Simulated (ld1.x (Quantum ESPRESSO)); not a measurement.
# An ultrasoft potential for samarium, from input to tests

Do these settings give a usable potential? It is generated, then checked for transferability, scattering, ghosts and hardness.

Program: ld1.x (Quantum ESPRESSO) 7.5. Reference atom: LDA (PW92), scalar-relativistic, spherical and spin-unpolarised. All values are calculated.

### Step 1. The design

Typed settings, in words:

| Quantity | Value |
| --- | --- |
| element | samarium (Sm, Z = 62) |
| type | ultrasoft |
| frozen core | [Kr] 4d10 |
| valence charge | 16 |
| reference configuration | 4f6 5s2 5p6 5d0 6s2 6p0 |
| partial waves | 5s (bound): rcut 1.85, rcutus 2.05 bohr; 6s (bound): rcut 1.85, rcutus 2.05 bohr; 5p (bound): rcut 3.30, rcutus 3.65 bohr; 6p (bound, empty): rcut 3.30, rcutus 3.65 bohr; 5d (bound, empty): rcut 0.90, rcutus 0.95 bohr; 5d channel at 2.4 Ry: rcut 0.90, rcutus 0.95 bohr; 4f (bound): rcut 0.85, rcutus 0.95 bohr; 4f channel at 1.1 Ry: rcut 0.85, rcutus 0.95 bohr |
| local potential | all-electron potential smoothed inside 2.10 bohr (lloc = -1) |
| core correction | Bessel-smoothed model core inside 0.75 bohr |
| augmentation charge | PSQ, inside the norm-conserving radii |

The nodes and maxima of the atom's own shells, from an earlier all-electron run, set the scale for the radii.

All-electron outer shells of the reference configuration (LDA (PW92), scalar-relativistic, ld1.x):

```
shell  level (eV)  outermost node (bohr)  outermost maximum (bohr)
   4p     -246.92                   0.30                      0.56
   4d     -128.67                   0.28                      0.59
   5s      -43.39                   0.69                      1.27
   5p      -23.32                   0.74                      1.43
   6s       -3.72                   1.70                      3.62
   4f       -2.67                      –                      0.61
   5d       -1.83                   0.84                      2.19
   6p       -1.25                   2.06                      4.94
```

### Step 2. Generating the potential

File Sm.in:

```
 &input
   title='Sm', zed=62., rel=1, dft='PW', iswitch=3,
   config='[Xe] 4f6 5d0 6s2 6p0',
   nld=4, rlderiv=3.95, eminld=-5.0, emaxld=5.0, deld=0.02
 /
 &inputp
   pseudotype=3, tm=.true., lloc=-1, rcloc=2.10,
   nlcc=.true., new_core_ps=.true., rcore=0.75,
   which_augfun='PSQ', rmatch_augfun_nc=.true.,
   file_pseudopw='Sm.UPF', file_wfcaegen='ae.wfc', file_wfcncgen='nc.wfc', file_beta='beta', file_chi='chi', file_wfcusgen='us.wfc'
 /
8
5S  1  0   2.00   0.00  1.85  2.05  0.0
6S  2  0   2.00   0.00  1.85  2.05  0.0
5P  2  1   6.00   0.00  3.30  3.65  0.0
6P  3  1   0.00   0.00  3.30  3.65  0.0
5D  3  2   0.00   0.00  0.90  0.95  0.0
5D  3  2   0.00   2.40  0.90  0.95  0.0
4F  4  3   6.00   0.00  0.85  0.95  0.0
4F  4  3   0.00   1.10  0.85  0.95  0.0
 &test
   configts(1)='4f6 5s2 5p6 5d0 6s2 6p0'
 /
```

The run is started by

```sh
$ ld1.x < Sm.in > Sm.out
```

The output, Sm.out (without the banner and most projector matrices):

```text
     Program LD1 v.7.5
     --------------------------- All-electron run ----------------------------

     Sm
     scalar relativistic calculation

     atomic number is 62.00
     dft =PW   lsd =0 sic =0 latt =0  beta=0.20 tr2=1.0E-14
     Exchange-correlation= PW
                           (   1   4   0   0   0   0   0)
     mesh =1259 r(mesh) =  99.27220 a.u. xmin = -7.00 dx = 0.01250
     1 Ry =  13.60569312 eV, c = 137.03599908

     n l     nl                  e(Ry)          e(Ha)          e(eV)
     1 0     1S 1( 2.00)     -3427.6027     -1713.8014    -46634.9109
     2 0     2S 1( 2.00)      -560.1818      -280.0909     -7621.6614
     2 1     2P 1( 6.00)      -499.9238      -249.9619     -6801.8101
     3 0     3S 1( 2.00)      -122.6938       -61.3469     -1669.3342
     3 1     3P 1( 6.00)      -103.8567       -51.9284     -1413.0428
     4 0     4S 1( 2.00)       -24.3427       -12.1714      -331.1996
     4 1     4P 1( 6.00)       -18.1484        -9.0742      -246.9209
     3 2     3D 1(10.00)       -78.2968       -39.1484     -1065.2823
     5 0     5S 1( 2.00)        -3.1893        -1.5947       -43.3931
     5 1     5P 1( 6.00)        -1.7142        -0.8571       -23.3234
     4 2     4D 1(10.00)        -9.4573        -4.7287      -128.6736
     4 3     4F 1( 6.00)        -0.1960        -0.0980        -2.6673
     5 2     5D 1( 0.00)        -0.1347        -0.0674        -1.8328
     6 0     6S 1( 2.00)        -0.2735        -0.1368        -3.7214
     6 1     6P 1( 0.00)        -0.0922        -0.0461        -1.2550

     final scf error:  6.2E-15 reached in  29 iterations

     Etot =  -20839.994721 Ry,  -10419.997361 Ha, -283542.572859 eV

     Ekin =   22272.829290 Ry,   11136.414645 Ha,  303037.280302 eV
     Encl =  -50748.692257 Ry,  -25374.346129 Ha, -690471.133245 eV
     Eh   =    8091.892247 Ry,    4045.946123 Ha,  110095.802692 eV
     Exc  =    -456.024001 Ry,    -228.012000 Ha,   -6204.522608 eV

     normalization and overlap integrals

     s(1S/1S) =  1.000000  <r> =   0.0228  <r2> =    0.0007  r(max) =   0.0144
     s(2S/2S) =  1.000000  <r> =   0.0971  <r2> =    0.0111  r(max) =   0.0819
     s(2P/2P) =  1.000000  <r> =   0.0855  <r2> =    0.0089  r(max) =   0.0662
     s(3S/3S) =  1.000000  <r> =   0.2552  <r2> =    0.0744  r(max) =   0.2341
     s(3P/3P) =  1.000000  <r> =   0.2535  <r2> =    0.0745  r(max) =   0.2283
     s(4S/4S) =  1.000000  <r> =   0.5794  <r2> =    0.3791  r(max) =   0.5408
     s(4P/4P) =  1.000000  <r> =   0.6136  <r2> =    0.4284  r(max) =   0.5615
     s(3D/3D) =  1.000000  <r> =   0.2311  <r2> =    0.0628  r(max) =   0.1869
     s(5S/5S) =  1.000000  <r> =   1.4085  <r2> =    2.2350  r(max) =   1.2654
     s(5P/5P) =  1.000000  <r> =   1.6629  <r2> =    3.1514  r(max) =   1.4339
     s(4D/4D) =  1.000000  <r> =   0.6710  <r2> =    0.5229  r(max) =   0.5903
     s(4F/4F) =  1.000001  <r> =   1.0180  <r2> =    1.4665  r(max) =   0.6129
     s(5D/5D) =  1.000000  <r> =   3.2915  <r2> =   13.5869  r(max) =   2.1932
     s(6S/6S) =  1.000000  <r> =   4.2610  <r2> =   20.6451  r(max) =   3.6160
     s(6P/6P) =  1.000000  <r> =   5.9583  <r2> =   40.7716  r(max) =   4.9425

     ------------------------ End of All-electron run ------------------------

     --------------------- Generating US pseudopotential ---------------------

      Generating local potential from pseudized AE potential:
      Matching radius rcloc =   2.1000

      Local pseudo, rcloc= 2.112 Estimated cut-off energy=     5.59 Ry

      Computing core charge for nlcc:

       r > 0.76 : true rho core
      Core charge pseudized with two Bessel functions
      Integrated core pseudo-charge :  26.92
      Wfc-us  5S rcutus= 2.060  Estimated cut-off energy=    12.65 Ry
      Wfc-us  6S rcutus= 2.060  Estimated cut-off energy=    24.67 Ry
      Wfc-us  5P rcutus= 3.661  Estimated cut-off energy=     6.72 Ry
      Wfc-us  6P rcutus= 3.661  Estimated cut-off energy=     5.20 Ry
      Wfc-us  5D rcutus= 0.949  Estimated cut-off energy=   221.66 Ry
      Wfc-us  5D rcutus= 0.949  Estimated cut-off energy=   229.82 Ry
      Wfc-us  4F rcutus= 0.949  Estimated cut-off energy=   172.66 Ry
      Wfc-us  4F rcutus= 0.949  Estimated cut-off energy=   178.78 Ry

     Q pseudized with Bessel functions
     Expected ecutrho=     747.0989 due to l1=  3   l2=  3

     ------------------- End of pseudopotential generation -------------------

     [... the all-electron block is printed once more ...]


     Computing logarithmic derivative in   3.97147

       Warning: n=3, l=2 expected 0 nodes, found 1
       Setting wfc to zero for this iteration
       (This warning will only be printed once per wavefunction)

       Zero norm: self consistency problem; state:  4 (l=  2, j=0.0)

       Warning: n=3, l=1 expected 1 nodes, found 0
       Setting wfc to zero for this iteration
       (This warning will only be printed once per wavefunction)

       Zero norm: self consistency problem; state:  6 (l=  1, j=0.0)
     Computing logarithmic derivative in   3.97147
     Computing the partial wave expansion
     R is outside the sphere for l=    0 j= 0.00
     R is outside the sphere for l=    0 j= 0.00
     R is outside the sphere for l=    1 j= 0.00
     R is outside the sphere for l=    1 j= 0.00
     R is outside the sphere for l=    2 j= 0.00
     R is outside the sphere for l=    2 j= 0.00
     R is outside the sphere for l=    3 j= 0.00
     R is outside the sphere for l=    3 j= 0.00

     ---------------------- Testing the pseudopotential ----------------------

     Sm
     scalar relativistic calculation

     atomic number is 62.00   valence charge is 16.00
     dft =PW   lsd =0 sic =0 latt =0  beta=0.20 tr2=1.0E-14
     mesh =1259 r(mesh) =  99.27220 xmin = -7.00 dx = 0.01250

     n l     nl             e AE (Ry)        e PS (Ry)    De AE-PS (Ry)
     4 3     4F   1( 6.00)       -0.19604       -0.19601       -0.00003
     1 0     5S   1( 2.00)       -3.18934       -3.18931       -0.00003
     2 1     5P   1( 6.00)       -1.71424       -1.71421       -0.00003
     3 2     5D   1( 0.00)       -0.13471       -0.13471        0.00000
     2 0     6S   1( 2.00)       -0.27352       -0.27350       -0.00001
     3 1     6P   1( 0.00)       -0.09224       -0.09224        0.00000

     eps = 4.3E-15  iter = 11

     Etot =  -20839.994721 Ry,  -10419.997361 Ha, -283542.572859 eV
     Etotps =  -265.081309 Ry,    -132.540655 Ha,   -3606.614947 eV

     Ekin =     102.479925 Ry,      51.239963 Ha,    1394.310416 eV
     Encl =    -360.612455 Ry,    -180.306228 Ha,   -4906.382401 eV
     Ehrt =     154.370613 Ry,      77.185307 Ha,    2100.319191 eV
     Ecxc =    -127.066588 Ry,     -63.533294 Ha,   -1728.828998 eV
     (Ecc =     -95.372943 Ry,     -47.686472 Ha,   -1297.614998 eV)
     Epseu=     -34.252805 Ry,     -17.126403 Ha,    -466.033154 eV

     ---------------------- End of pseudopotential test ----------------------
```

Wall time 1.5 s (1 thread of Neoverse-V1, shared host). This counts the later configuration tests of the new file too.

All-electron and pseudo partial waves u(r) = r·R(r), from the program's wave files:

```tsv
r (bohr)	6p AE	6p PS	6s AE	6s PS
0.182	-0.0718	0.0002	-0.1060	-0.1576
0.365	0.0674	0.0009	0.1090	-0.2915
0.548	0.0940	0.0024	0.1166	-0.3814
0.730	-0.0050	0.0051	-0.0629	-0.4175
0.912	-0.1081	0.0094	-0.2062	-0.4013
1.095	-0.1694	0.0162	-0.2534	-0.3411
1.277	-0.1856	0.0257	-0.2203	-0.2512
1.460	-0.1675	0.0387	-0.1380	-0.1446
1.642	-0.1274	0.0553	-0.0338	-0.0335
1.825	-0.0744	0.0758	0.0755	0.0760
2.007	-0.0160	0.1000	0.1781	0.1781
2.190	0.0437	0.1279	0.2695	0.2695
2.372	0.1012	0.1585	0.3463	0.3463
2.555	0.1555	0.1915	0.4092	0.4092
2.738	0.2052	0.2258	0.4584	0.4584
2.920	0.2498	0.2601	0.4950	0.4950
3.102	0.2893	0.2936	0.5207	0.5207
3.285	0.3241	0.3253	0.5372	0.5372
3.468	0.3540	0.3542	0.5455	0.5455
3.650	0.3793	0.3793	0.5471	0.5471
3.832	0.4002	0.4002	0.5431	0.5431
4.015	0.4173	0.4173	0.5344	0.5344
4.198	0.4307	0.4307	0.5219	0.5219
4.380	0.4406	0.4406	0.5066	0.5066
4.562	0.4473	0.4473	0.4890	0.4890
4.745	0.4513	0.4513	0.4696	0.4696
```

### Step 3. Testing the new file in other configurations

File Sm.test.in:

```
 &input
   title='Sm', zed=62., rel=1, dft='PW', iswitch=2,
   config='[Xe] 4f6 5d0 6s2 6p0'
 /
 &test
   file_pseudo='Sm.UPF', nconf=10,
   configts(1)='4f6 5s2 5p6 5d0 6s2 6p0',
   configts(2)='4f6 5s2 5p6 5d0 6s1 6p0',
   configts(3)='4f6 5s2 5p6 5d0 6s0 6p0',
   configts(4)='4f5 5s2 5p6 5d0 6s0 6p0',
   configts(5)='4f6 5s1 5p6 5d0 6s2 6p0',
   configts(6)='4f7 5s2 5p6 5d0 6s0 6p0',
   configts(7)='4f5 5s2 5p6 5d1 6s1 6p0',
   configts(8)='4f4 5s2 5p6 5d0 6s0 6p0',
   configts(9)='4f6 5s2 5p6 5d0 6s2 6p0', lsdts(9)=1,
   configts(10)='4f6 5s2 5p6 5d0 6s1 6p0', lsdts(10)=1
 /
```

The run is started by

```sh
$ ld1.x < Sm.test.in > Sm.test.out
```

Sm.test.out, the pseudopotential blocks, each with the warnings that came before it:

```text
     Warning: n=3, l=1 expected 1 nodes, found 0
     Warning: n=3, l=2 expected 0 nodes, found 1
     ---------------------- Testing the pseudopotential ----------------------

     Sm
     scalar relativistic calculation

     atomic number is 62.00   valence charge is 16.00
     dft =PW   lsd =0 sic =0 latt =0  beta=0.20 tr2=1.0E-14
     mesh =1259 r(mesh) =  99.27220 xmin = -7.00 dx = 0.01250

     n l     nl             e AE (Ry)        e PS (Ry)    De AE-PS (Ry)
     4 3     4F   1( 6.00)       -0.19604       -0.19601       -0.00003
     1 0     5S   1( 2.00)       -3.18934       -3.18931       -0.00003
     2 1     5P   1( 6.00)       -1.71424       -1.71421       -0.00003
     3 2     5D   1( 0.00)       -0.13471       -0.13471        0.00000
     2 0     6S   1( 2.00)       -0.27352       -0.27350       -0.00001
     3 1     6P   1( 0.00)       -0.09224       -0.09224        0.00000

     eps = 4.0E-15  iter = 11

     Etot =  -20839.994721 Ry,  -10419.997360 Ha, -283542.572858 eV
     Etotps =  -265.081309 Ry,    -132.540655 Ha,   -3606.614947 eV

     Ekin =     102.479925 Ry,      51.239963 Ha,    1394.310416 eV
     Encl =    -360.612455 Ry,    -180.306228 Ha,   -4906.382402 eV
     Ehrt =     154.370613 Ry,      77.185307 Ha,    2100.319191 eV
     Ecxc =    -127.066588 Ry,     -63.533294 Ha,   -1728.828998 eV
     (Ecc =     -95.372943 Ry,     -47.686472 Ha,   -1297.614998 eV)
     Epseu=     -34.252805 Ry,     -17.126403 Ha,    -466.033154 eV

     ---------------------- End of pseudopotential test ----------------------
```

9 tests gave no usable energy difference (4f6 5s2 5p6 5d0 6s1 6p0; 4f6 5s2 5p6 5d0 6s0 6p0; 4f5 5s2 5p6 5d0 6s0 6p0; 4f6 5s1 5p6 5d0 6s2 6p0; others); the test run stopped with "negative rho".

### Step 4. Logarithmic derivatives

Taken from the files of the generation run. The phase is arctan(r·u′/u) with u = r·R, unwrapped, with energies in Ry. A pole is an energy at which the radial function vanishes at the test radius. The pseudo phase is shifted by a multiple of π to meet the all-electron one at the reference energy. Levels narrower than the energy grid can be missing from the poles. Left out: s, where the overlap operator is not positive , so their phases aren't trusted. The last column is the largest difference on the grid between −1 and +1 Ry.

```tsv
channel	radius (bohr)	reference (Ry)	poles AE	poles PS	window around the reference with phases within 0.05 rad (Ry)	largest difference near zero (rad)
p	3.97	-0.09	-1.69, 1.36	-1.69, 1.22, 4.00	below 1.5	0.021
d	3.97	-0.13	0.14, 2.80	0.14, 2.80	the whole range	0.000
f	3.97	-0.20	-0.18, 1.89	-0.18, 1.89	the whole range	0.000
```

Phases (rad) along the scan:

```tsv
E (Ry)	p AE	p PS	d AE	d PS
-5.00	1.454	1.453	1.457	1.457
-4.48	1.446	1.446	1.451	1.451
-3.96	1.437	1.437	1.443	1.443
-3.44	1.426	1.426	1.433	1.433
-2.92	1.411	1.411	1.421	1.421
-2.40	1.389	1.388	1.405	1.405
-1.88	1.325	1.324	1.381	1.381
-1.36	-1.787	-1.788	1.343	1.343
-0.84	-1.876	-1.877	1.263	1.263
-0.32	-2.104	-2.105	0.765	0.765
0.20	-3.584	-3.594	-1.620	-1.620
0.72	-4.515	-4.532	-1.912	-1.912
1.24	-4.688	-4.718	-3.136	-3.135
1.76	-4.780	-4.857	-4.436	-4.436
2.28	-4.878	-5.396	-4.629	-4.628
2.80	-5.106	-7.563	-4.712	-4.712
3.32	-6.766	-7.766	-4.776	-4.776
3.84	-7.603	-7.838	-4.857	-4.857
4.36	-7.744	-7.886	-5.054	-5.054
4.88	-7.805	-7.935	-6.712	-6.711
```

### Step 5. Cutoff and ghost test in a Bessel basis

A separate test, outside the generator: the pseudo-atom's Hamiltonian at the reference potential is diagonalised in spherical Bessel functions j_l(qr) that vanish at 20 bohr, with q² up to the cutoff.

No cutoffs are read. The overlap operator is not positive in s (lowest eigenvalue -6.360), so the test is not defined there. Ghost test: ghost state, bound below the all-electron valence or empty levels of the same l: d at -97.9 eV (s not tested).

### Step 6. Outcome

| quantity | value |
| --- | --- |
| cutoffs | not determined |
| bound ghosts | d at -97.94 eV |
| configuration tests | no usable energy difference |
| largest phase difference near zero energy, channels read | 0.021 rad |
| lowest eigenvalue of the overlap (Bessel basis) | -6.360 (s) |
| density cutoff estimated by the generator | 747 Ry |

What this shows: It has a bound ghost (d), a state that the atom doesn't have, and that rules the file out. The overlap operator is not positive definite in s, so a plane-wave run would break down once the basis is large enough. The test run broke off, so later configurations gave nothing; no test gave an energy difference. No cutoffs are read. Near zero energy the phases of the channels with partial waves that could be evaluated agree within 0.021 rad. These are tests on the free atom; a crystal test is still owed.
